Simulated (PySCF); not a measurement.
# CrCl4+: ligand-field states

Wanted: ligand-field states for CrCl4+.

Computed with PySCF 2.14.0 and routines of our own; the level stands in each step. Atoms count from 0.

## (1) The system as given

5 atoms, charge 1, states of the metal's open shell are computed; geometry from: model geometry, bond lengths from ionic radii.

## (2) Ligand-field states: state-averaged CASSCF

The job: settings as JSON, then the geometry in Å.

```
{"job": {"kind": "lf", "basis": {"metal": "x2c-TZVPall", "ligand": "x2c-SVPall"}, "nevpt": true}, "charge": 1, "metal": "Cr", "open_shell": "d1"}
Cr     0.000000     0.000000     0.000000
Cl     1.200888     1.200888     1.200889
Cl    -1.200888    -1.200888     1.200889
Cl    -1.200888     1.200888    -1.200889
Cl     1.200888    -1.200888    -1.200889
```

With the program's defaults for keys left out, this is: state-averaged CASSCF of the metal d shell, SC-NEVPT2 on the averaged canonical orbitals, state-interaction spin-orbit coupling.

The run is started by

```
OMP_NUM_THREADS=1 python lf_run.py task.json out
```

The driver reads the jobs from task.json and runs them one after another.

Log:

```text
basis functions 120, electrons 91, active (1e, 5o)
stage 1: DIIS on the effective Fock matrix, level shift 0.30
cycle   1  E = -2892.0932523276  dE = -2.892e+03  max|g| = 1.795e-01
cycle   2  E = -2892.1034297359  dE = -1.018e-02  max|g| = 3.505e-01
cycle   3  E = -2891.7230295818  dE =  3.804e-01  max|g| = 8.198e-01
cycle   4  E = -2891.8809074146  dE = -1.579e-01  max|g| = 7.004e-01
cycle   5  E = -2892.0651152854  dE = -1.842e-01  max|g| = 4.343e-01
cycle   6  E = -2891.9916199343  dE =  7.350e-02  max|g| = 5.579e-01
cycle   7  E = -2891.9308010706  dE =  6.082e-02  max|g| = 6.399e-01
cycle   8  E = -2891.8608161724  dE =  6.998e-02  max|g| = 7.094e-01
cycle   9  E = -2891.7637148882  dE =  9.710e-02  max|g| = 7.805e-01
cycle  10  E = -2891.6441565524  dE =  1.196e-01  max|g| = 8.378e-01
cycle  11  E = -2891.5594292930  dE =  8.473e-02  max|g| = 8.428e-01
cycle  12  E = -2891.5105057076  dE =  4.892e-02  max|g| = 8.020e-01
cycle  13  E = -2891.4823289697  dE =  2.818e-02  max|g| = 7.359e-01
cycle  14  E = -2891.4564249554  dE =  2.590e-02  max|g| = 4.757e-01
cycle  15  E = -2891.3333759947  dE =  1.230e-01  max|g| = 3.885e-01
stage 2: quasi-Newton rotations from the point of smallest gradient
cycle  17  E = -2892.1185161412  dE = -2.526e-02  max|g| = 3.051e-01
cycle  19  E = -2892.1438496079  dE = -2.533e-02  max|g| = 1.442e-01
cycle  20  E = -2892.1564669112  dE = -1.262e-02  max|g| = 1.957e-02
cycle  21  E = -2892.1580872916  dE = -1.620e-03  max|g| = 1.628e-02
cycle  22  E = -2892.1589970951  dE = -9.098e-04  max|g| = 5.968e-03
cycle  23  E = -2892.1591731496  dE = -1.761e-04  max|g| = 2.679e-03
cycle  24  E = -2892.1591927599  dE = -1.961e-05  max|g| = 6.974e-04
cycle  25  E = -2892.1591933328  dE = -5.729e-07  max|g| = 1.725e-04
cycle  26  E = -2892.1591933675  dE = -3.464e-08  max|g| = 3.479e-05
cycle  27  E = -2892.1591933703  dE = -2.850e-09  max|g| = 9.348e-06
converged average energy = -2892.1591933703

 mult deg   label        CASSCF/cm-1   NEVPT2/cm-1
   2   2   2E                  0.0           0.0
   2   3   2T2             10653.0       13637.2

spin-orbit levels / cm-1
      0.00  x4  2E 1.00
  13626.74  x2  2T2 1.00
  13652.82  x2  2T2 1.00
  13652.84  x2  2T2 1.00
```

Run time: 11 s. Hardware: 1 thread of Arm Neoverse N1, shared host; peak memory 0.31 GiB.

Warnings kept with the result: strongly covalent, metal-shell active space is small for this complex.

From this job:

| quantity | value |
| --- | --- |
| spin-orbit constant ζ | 153 cm⁻¹ |

Powder susceptibility:

| T (K) | χT (cm³ K/mol) | μ(eff) |
| --- | --- | --- |
| 2 | 0.362 | 1.70 |
| 5 | 0.362 | 1.70 |
| 10 | 0.362 | 1.70 |
| 20 | 0.363 | 1.70 |
| 30 | 0.363 | 1.70 |
| 50 | 0.364 | 1.71 |
| 75 | 0.365 | 1.71 |
| 100 | 0.365 | 1.71 |
| 150 | 0.367 | 1.71 |
| 200 | 0.368 | 1.72 |
| 250 | 0.370 | 1.72 |
| 300 | 0.372 | 1.72 |

## (3) Ligand-field states: state-averaged CASSCF (bond length × 0.92)

The job: settings as JSON, then the geometry in Å.

```
{"job": {"kind": "lf", "basis": {"metal": "x2c-TZVPall", "ligand": "x2c-SVPall"}, "nevpt": true, "reuse": true}, "charge": 1, "metal": "Cr", "open_shell": "d1"}
Cr     0.000000     0.000000     0.000000
Cl     1.104817     1.104817     1.104818
Cl    -1.104817    -1.104817     1.104818
Cl    -1.104817     1.104817    -1.104818
Cl     1.104817    -1.104817    -1.104818
```

Method: state-averaged CASSCF of the metal d shell, SC-NEVPT2 on the averaged canonical orbitals, state-interaction spin-orbit coupling.

Log:

```text
basis functions 120, electrons 91, active (1e, 5o)
start from the orbitals of the previous structure
stage 1: DIIS on the effective Fock matrix, level shift 0.30
cycle   1  E = -2887.7313896108  dE = -2.888e+03  max|g| = 7.195e+00
cycle   2  E = -2888.7063195062  dE = -9.749e-01  max|g| = 2.227e+00
cycle   3  E = -2888.5850637905  dE =  1.213e-01  max|g| = 2.368e+00
cycle   4  E = -2892.0472600299  dE = -3.462e+00  max|g| = 2.591e-01
cycle   5  E = -2892.0635803763  dE = -1.632e-02  max|g| = 3.117e-01
cycle   6  E = -2892.0234313820  dE =  4.015e-02  max|g| = 4.527e-01
cycle   7  E = -2892.0858290997  dE = -6.240e-02  max|g| = 2.883e-01
cycle   8  E = -2892.0778616208  dE =  7.967e-03  max|g| = 3.170e-01
cycle   9  E = -2892.0943788009  dE = -1.652e-02  max|g| = 2.543e-01
cycle  10  E = -2892.1022920665  dE = -7.913e-03  max|g| = 2.172e-01
cycle  11  E = -2892.1100944998  dE = -7.802e-03  max|g| = 1.733e-01
cycle  12  E = -2892.1115673641  dE = -1.473e-03  max|g| = 1.597e-01
cycle  13  E = -2892.1125647355  dE = -9.974e-04  max|g| = 1.509e-01
cycle  14  E = -2892.1122175371  dE =  3.472e-04  max|g| = 1.502e-01
cycle  15  E = -2892.1065588522  dE =  5.659e-03  max|g| = 1.825e-01
stage 2: quasi-Newton rotations from the point of smallest gradient
cycle  18  E = -2892.1225109400  dE = -1.029e-02  max|g| = 2.477e-02
cycle  19  E = -2892.1232711164  dE = -7.602e-04  max|g| = 8.111e-03
cycle  20  E = -2892.1234310585  dE = -1.599e-04  max|g| = 1.946e-03
cycle  21  E = -2892.1234474914  dE = -1.643e-05  max|g| = 1.394e-03
cycle  22  E = -2892.1234530980  dE = -5.607e-06  max|g| = 3.793e-04
cycle  23  E = -2892.1234535984  dE = -5.004e-07  max|g| = 1.453e-04
cycle  24  E = -2892.1234536713  dE = -7.290e-08  max|g| = 5.208e-05
cycle  25  E = -2892.1234536781  dE = -6.803e-09  max|g| = 1.848e-05
cycle  26  E = -2892.1234536787  dE = -5.339e-10  max|g| = 3.566e-06
converged average energy = -2892.1234536787

 mult deg   label        CASSCF/cm-1   NEVPT2/cm-1
   2   2   2E                  0.0           0.0
   2   3   2T2             13740.0       15118.9

spin-orbit levels / cm-1
      0.00  x4  2E 1.00
  15056.85  x2  2T2 1.00
  15158.36  x2  2T2 1.00
  15158.39  x2  2T2 1.00
```

Run time: 9.1 s. Hardware: 1 thread of Arm Neoverse N1, shared host; peak memory 0.31 GiB.

Warnings kept with the result: strongly covalent, metal-shell active space is small for this complex.

From this job:

| quantity | value |
| --- | --- |
| spin-orbit constant ζ | 135 cm⁻¹ |

Powder susceptibility:

| T (K) | χT (cm³ K/mol) | μ(eff) |
| --- | --- | --- |
| 2 | 0.365 | 1.71 |
| 20 | 0.365 | 1.71 |
| 100 | 0.367 | 1.71 |
| 300 | 0.372 | 1.73 |

## (4) Ligand-field states: state-averaged CASSCF (bond length × 0.96)

The job: settings as JSON, then the geometry in Å.

```
{"job": {"kind": "lf", "basis": {"metal": "x2c-TZVPall", "ligand": "x2c-SVPall"}, "nevpt": true, "reuse": true}, "charge": 1, "metal": "Cr", "open_shell": "d1"}
Cr     0.000000     0.000000     0.000000
Cl     1.152853     1.152853     1.152853
Cl    -1.152853    -1.152853     1.152853
Cl    -1.152853     1.152853    -1.152853
Cl     1.152853    -1.152853    -1.152853
```

Method: state-averaged CASSCF of the metal d shell, SC-NEVPT2 on the averaged canonical orbitals, state-interaction spin-orbit coupling.

Log, cut to the lines that bear on the results:

```text
basis functions 120, electrons 91, active (1e, 5o)
start from the orbitals of the previous structure
stage 1: DIIS on the effective Fock matrix, level shift 0.30
cycle   1  E = -2890.7051265657  dE = -2.891e+03  max|g| = 4.903e+00
cycle   2  E = -2892.0964079766  dE = -1.391e+00  max|g| = 4.239e-01
cycle   3  E = -2891.9034107555  dE =  1.930e-01  max|g| = 8.249e-01
cycle   4  E = -2892.0538900189  dE = -1.505e-01  max|g| = 5.168e-01
cycle   5  E = -2892.1552918218  dE = -1.014e-01  max|g| = 4.985e-02
cycle   6  E = -2892.1551199893  dE =  1.718e-04  max|g| = 7.911e-02
cycle   7  E = -2892.1578308803  dE = -2.711e-03  max|g| = 1.292e-02
cycle   8  E = -2892.1579821607  dE = -1.513e-04  max|g| = 8.599e-03
cycle   9  E = -2892.1579359487  dE =  4.621e-05  max|g| = 1.780e-02
cycle  10  E = -2892.1579974726  dE = -6.152e-05  max|g| = 1.315e-02
[... 5 cycles left out ...]
cycle  16  E = -2892.1579847746  dE =  2.108e-06  max|g| = 1.307e-02
cycle  17  E = -2892.1579801750  dE =  4.600e-06  max|g| = 1.343e-02
cycle  18  E = -2892.1579871051  dE = -6.930e-06  max|g| = 1.278e-02
cycle  19  E = -2892.1580029445  dE = -1.584e-05  max|g| = 1.059e-02
cycle  20  E = -2892.1579928095  dE =  1.014e-05  max|g| = 9.770e-03
cycle  21  E = -2892.1579344626  dE =  5.835e-05  max|g| = 1.120e-02
cycle  22  E = -2892.1577387026  dE =  1.958e-04  max|g| = 2.073e-02
cycle  23  E = -2892.1569215287  dE =  8.172e-04  max|g| = 4.197e-02
cycle  24  E = -2892.1534230493  dE =  3.498e-03  max|g| = 8.747e-02
cycle  25  E = -2892.1388655019  dE =  1.456e-02  max|g| = 1.823e-01
stage 2: quasi-Newton rotations from the point of smallest gradient
cycle  28  E = -2892.1580136708  dE = -3.151e-05  max|g| = 4.026e-03
cycle  29  E = -2892.1580481281  dE = -3.446e-05  max|g| = 3.041e-03
cycle  30  E = -2892.1580644225  dE = -1.629e-05  max|g| = 1.324e-03
cycle  31  E = -2892.1580667383  dE = -2.316e-06  max|g| = 7.732e-04
cycle  32  E = -2892.1580671704  dE = -4.321e-07  max|g| = 6.405e-05
cycle  33  E = -2892.1580671825  dE = -1.204e-08  max|g| = 1.922e-05
cycle  34  E = -2892.1580671832  dE = -7.462e-10  max|g| = 5.324e-06
converged average energy = -2892.1580671832

 mult deg   label        CASSCF/cm-1   NEVPT2/cm-1
   2   2   2E                  0.0           0.0
   2   3   2T2             12039.7       14143.9

spin-orbit levels / cm-1
      0.00  x4  2E 1.00
  14113.05  x2  2T2 1.00
  14169.10  x4  2T2 1.00
```

It took 11 s on 1 thread of Arm Neoverse N1, shared host; peak memory 0.32 GiB.

Warnings kept with the result: strongly covalent, metal-shell active space is small for this complex.

Key values:

| quantity | value |
| --- | --- |
| spin-orbit constant ζ | 146 cm⁻¹ |

Powder susceptibility:

| T (K) | χT (cm³ K/mol) | μ(eff) |
| --- | --- | --- |
| 2 | 0.363 | 1.71 |
| 20 | 0.364 | 1.71 |
| 100 | 0.366 | 1.71 |
| 300 | 0.372 | 1.73 |

## (5) Ligand-field states: state-averaged CASSCF (bond length × 1.04)

The job: settings as JSON, then the geometry in Å.

```
{"job": {"kind": "lf", "basis": {"metal": "x2c-TZVPall", "ligand": "x2c-SVPall"}, "nevpt": true, "reuse": true}, "charge": 1, "metal": "Cr", "open_shell": "d1"}
Cr     0.000000     0.000000     0.000000
Cl     1.248924     1.248924     1.248924
Cl    -1.248924    -1.248924     1.248924
Cl    -1.248924     1.248924    -1.248924
Cl     1.248924    -1.248924    -1.248924
```

Level: state-averaged CASSCF of the metal d shell, SC-NEVPT2 on the averaged canonical orbitals, state-interaction spin-orbit coupling.

Log:

```text
basis functions 120, electrons 91, active (1e, 5o)
start from the orbitals of the previous structure
stage 1: DIIS on the effective Fock matrix, level shift 0.30
cycle   1  E = -2889.1790161205  dE = -2.889e+03  max|g| = 5.931e+00
cycle   2  E = -2891.9964159011  dE = -2.817e+00  max|g| = 5.281e-01
cycle   3  E = -2888.7360065245  dE =  3.260e+00  max|g| = 2.392e+00
cycle   4  E = -2892.0150399832  dE = -3.279e+00  max|g| = 5.398e-01
cycle   5  E = -2892.1115534774  dE = -9.651e-02  max|g| = 1.807e-01
cycle   6  E = -2892.1199672996  dE = -8.414e-03  max|g| = 1.940e-01
cycle   7  E = -2892.1332324095  dE = -1.327e-02  max|g| = 7.711e-02
cycle   8  E = -2892.1244986804  dE =  8.734e-03  max|g| = 1.634e-01
cycle   9  E = -2892.1030345729  dE =  2.146e-02  max|g| = 2.573e-01
cycle  10  E = -2892.0691438359  dE =  3.389e-02  max|g| = 2.962e-01
cycle  11  E = -2892.0141984901  dE =  5.495e-02  max|g| = 3.223e-01
cycle  12  E = -2891.8610296658  dE =  1.532e-01  max|g| = 5.036e-01
cycle  13  E = -2891.5322441478  dE =  3.288e-01  max|g| = 9.576e-01
cycle  14  E = -2890.8478236307  dE =  6.844e-01  max|g| = 1.693e+00
cycle  15  E = -2889.6842657320  dE =  1.164e+00  max|g| = 2.541e+00
stage 2: quasi-Newton rotations from the point of smallest gradient
cycle  18  E = -2892.1366487739  dE = -3.416e-03  max|g| = 2.105e-02
cycle  19  E = -2892.1376688364  dE = -1.020e-03  max|g| = 1.032e-02
cycle  20  E = -2892.1380827028  dE = -4.139e-04  max|g| = 6.847e-03
cycle  21  E = -2892.1381821056  dE = -9.940e-05  max|g| = 4.853e-03
cycle  22  E = -2892.1382118881  dE = -2.978e-05  max|g| = 1.872e-03
cycle  23  E = -2892.1382189648  dE = -7.077e-06  max|g| = 8.001e-04
cycle  24  E = -2892.1382223669  dE = -3.402e-06  max|g| = 4.362e-04
cycle  25  E = -2892.1382228331  dE = -4.662e-07  max|g| = 1.415e-04
cycle  26  E = -2892.1382228704  dE = -3.732e-08  max|g| = 2.481e-05
cycle  27  E = -2892.1382228715  dE = -1.094e-09  max|g| = 8.061e-06
converged average energy = -2892.1382228715

 mult deg   label        CASSCF/cm-1   NEVPT2/cm-1
   2   2   2E                  0.0           0.0
   2   3   2T2              9479.5       13587.8

spin-orbit levels / cm-1
      0.00  x4  2E 1.00
  13589.13  x2  2T2 1.00
  13597.74  x4  2T2 1.00
```

Run time: 9.2 s. Hardware: 1 thread of Arm Neoverse N1, shared host; peak memory 0.32 GiB.

Warnings kept with the result: strongly covalent, metal-shell active space is small for this complex.

Key values:

| quantity | value |
| --- | --- |
| spin-orbit constant ζ | 156 cm⁻¹ |

Powder susceptibility:

| T (K) | χT (cm³ K/mol) | μ(eff) |
| --- | --- | --- |
| 2 | 0.362 | 1.70 |
| 20 | 0.362 | 1.70 |
| 100 | 0.365 | 1.71 |
| 300 | 0.372 | 1.72 |

## (6) Ligand-field states: state-averaged CASSCF (bond length × 1.08)

The job: settings as JSON, then the geometry in Å.

```
{"job": {"kind": "lf", "basis": {"metal": "x2c-TZVPall", "ligand": "x2c-SVPall"}, "nevpt": true, "reuse": true}, "charge": 1, "metal": "Cr", "open_shell": "d1"}
Cr     0.000000     0.000000     0.000000
Cl     1.296959     1.296959     1.296960
Cl    -1.296959    -1.296959     1.296960
Cl    -1.296959     1.296959    -1.296960
Cl     1.296959    -1.296959    -1.296960
```

Method: state-averaged CASSCF of the metal d shell, SC-NEVPT2 on the averaged canonical orbitals, state-interaction spin-orbit coupling.

Log:

```text
basis functions 120, electrons 91, active (1e, 5o)
start from the orbitals of the previous structure
stage 1: DIIS on the effective Fock matrix, level shift 0.30
cycle   1  E = -2891.6254021228  dE = -2.892e+03  max|g| = 1.883e+00
cycle   2  E = -2892.0700410930  dE = -4.446e-01  max|g| = 1.847e-01
cycle   3  E = -2888.8450494299  dE =  3.225e+00  max|g| = 2.424e+00
cycle   4  E = -2891.9857107066  dE = -3.141e+00  max|g| = 5.363e-01
cycle   5  E = -2891.7059694726  dE =  2.797e-01  max|g| = 1.122e+00
cycle   6  E = -2889.0186066949  dE =  2.687e+00  max|g| = 3.079e+00
cycle   7  E = -2885.7146411772  dE =  3.304e+00  max|g| = 4.310e+00
cycle   8  E = -2884.4528988729  dE =  1.262e+00  max|g| = 4.407e+00
cycle   9  E = -2883.6965598960  dE =  7.563e-01  max|g| = 4.095e+00
cycle  10  E = -2883.2909755275  dE =  4.056e-01  max|g| = 3.990e+00
cycle  11  E = -2882.8809148881  dE =  4.101e-01  max|g| = 4.648e+00
cycle  12  E = -2882.8182130725  dE =  6.270e-02  max|g| = 4.944e+00
cycle  13  E = -2882.8026187401  dE =  1.559e-02  max|g| = 5.028e+00
cycle  14  E = -2882.6289766226  dE =  1.736e-01  max|g| = 5.036e+00
cycle  15  E = -2883.4706574351  dE = -8.417e-01  max|g| = 4.968e+00
stage 2: quasi-Newton rotations from the point of smallest gradient
cycle  18  E = -2892.0903788718  dE = -2.034e-02  max|g| = 1.438e-01
cycle  19  E = -2892.1030440056  dE = -1.267e-02  max|g| = 2.771e-02
cycle  20  E = -2892.1034446353  dE = -4.006e-04  max|g| = 4.564e-03
cycle  21  E = -2892.1035295836  dE = -8.495e-05  max|g| = 3.119e-03
cycle  22  E = -2892.1035726366  dE = -4.305e-05  max|g| = 2.669e-03
cycle  23  E = -2892.1035812021  dE = -8.566e-06  max|g| = 6.850e-04
cycle  24  E = -2892.1035821664  dE = -9.642e-07  max|g| = 1.220e-04
cycle  25  E = -2892.1035822320  dE = -6.558e-08  max|g| = 5.287e-05
cycle  26  E = -2892.1035822430  dE = -1.105e-08  max|g| = 1.615e-05
cycle  27  E = -2892.1035822444  dE = -1.401e-09  max|g| = 5.491e-06
converged average energy = -2892.1035822444

 mult deg   label        CASSCF/cm-1   NEVPT2/cm-1
   2   2   2E                  0.0           0.0
   2   3   2T2              8370.0       13843.2

spin-orbit levels / cm-1
      0.00  x4  2E 1.00
  13849.79  x2  2T2 1.00
  13849.81  x2  2T2 1.00
  13850.73  x2  2T2 1.00
```

Run time: 9.2 s. Hardware: 1 thread of Arm Neoverse N1, shared host; peak memory 0.31 GiB.

Warnings kept with the result: strongly covalent, metal-shell active space is small for this complex.

Key values:

| quantity | value |
| --- | --- |
| spin-orbit constant ζ | 157 cm⁻¹ |

Powder susceptibility:

| T (K) | χT (cm³ K/mol) | μ(eff) |
| --- | --- | --- |
| 2 | 0.362 | 1.70 |
| 20 | 0.363 | 1.70 |
| 100 | 0.365 | 1.71 |
| 300 | 0.372 | 1.72 |

## (7) The runs side by side

From the NEVPT2 states (cm⁻¹; the spread is that of the fitted one-electron ligand-field levels):

| step | setting | ground state | next state | orbital spread | ζ | μ(eff), 300 K |
| --- | --- | --- | --- | --- | --- | --- |
| 2 | as given | 2E | 2T2 at 13637 | 13637 | 153 | 1.72 |
| 3 | bond length × 0.92 | 2E | 2T2 at 15119 | 15119 | 135 | 1.73 |
| 4 | bond length × 0.96 | 2E | 2T2 at 14144 | 14144 | 146 | 1.73 |
| 5 | bond length × 1.04 | 2E | 2T2 at 13588 | 13588 | 156 | 1.72 |
| 6 | bond length × 1.08 | 2E | 2T2 at 13843 | 13843 | 157 | 1.72 |

## (8) What came out

| quantity | value |
| --- | --- |
| spin-orbit constant ζ (step 2, state-averaged CASSCF) | 153 cm⁻¹ |
| ground multiplicity, μ(eff) at 300 K (step 2, 4 donors at 2.08 Å) | 2, 1.72 μB |
| ground multiplicity, μ(eff) at 300 K (step 3, 4 donors at 1.91 Å) | 2, 1.73 μB |
| ground multiplicity, μ(eff) at 300 K (step 4, 4 donors at 2.00 Å) | 2, 1.73 μB |
| ground multiplicity, μ(eff) at 300 K (step 5, 4 donors at 2.16 Å) | 2, 1.72 μB |
| ground multiplicity, μ(eff) at 300 K (step 6, 4 donors at 2.25 Å) | 2, 1.72 μB |

**Reading.** In step 2 ζ is 43 % of the free ion's 360 cm⁻¹: an effective value, diluted by mixing with the ligands. In step 2, χT goes from 0.36 at 2 K to 0.37 cm³ K/mol at 300 K: nearly flat, so one level governs the whole range. The spread of the ligand-field levels runs from 13588 cm⁻¹ (bond length × 1.04) to 15119 cm⁻¹ (bond length × 0.92); μ(eff) at 300 K: 1.72 to 1.73 μB. The bonding is strongly covalent, and an active space of the metal's shell alone is small for it, so these values are rough.
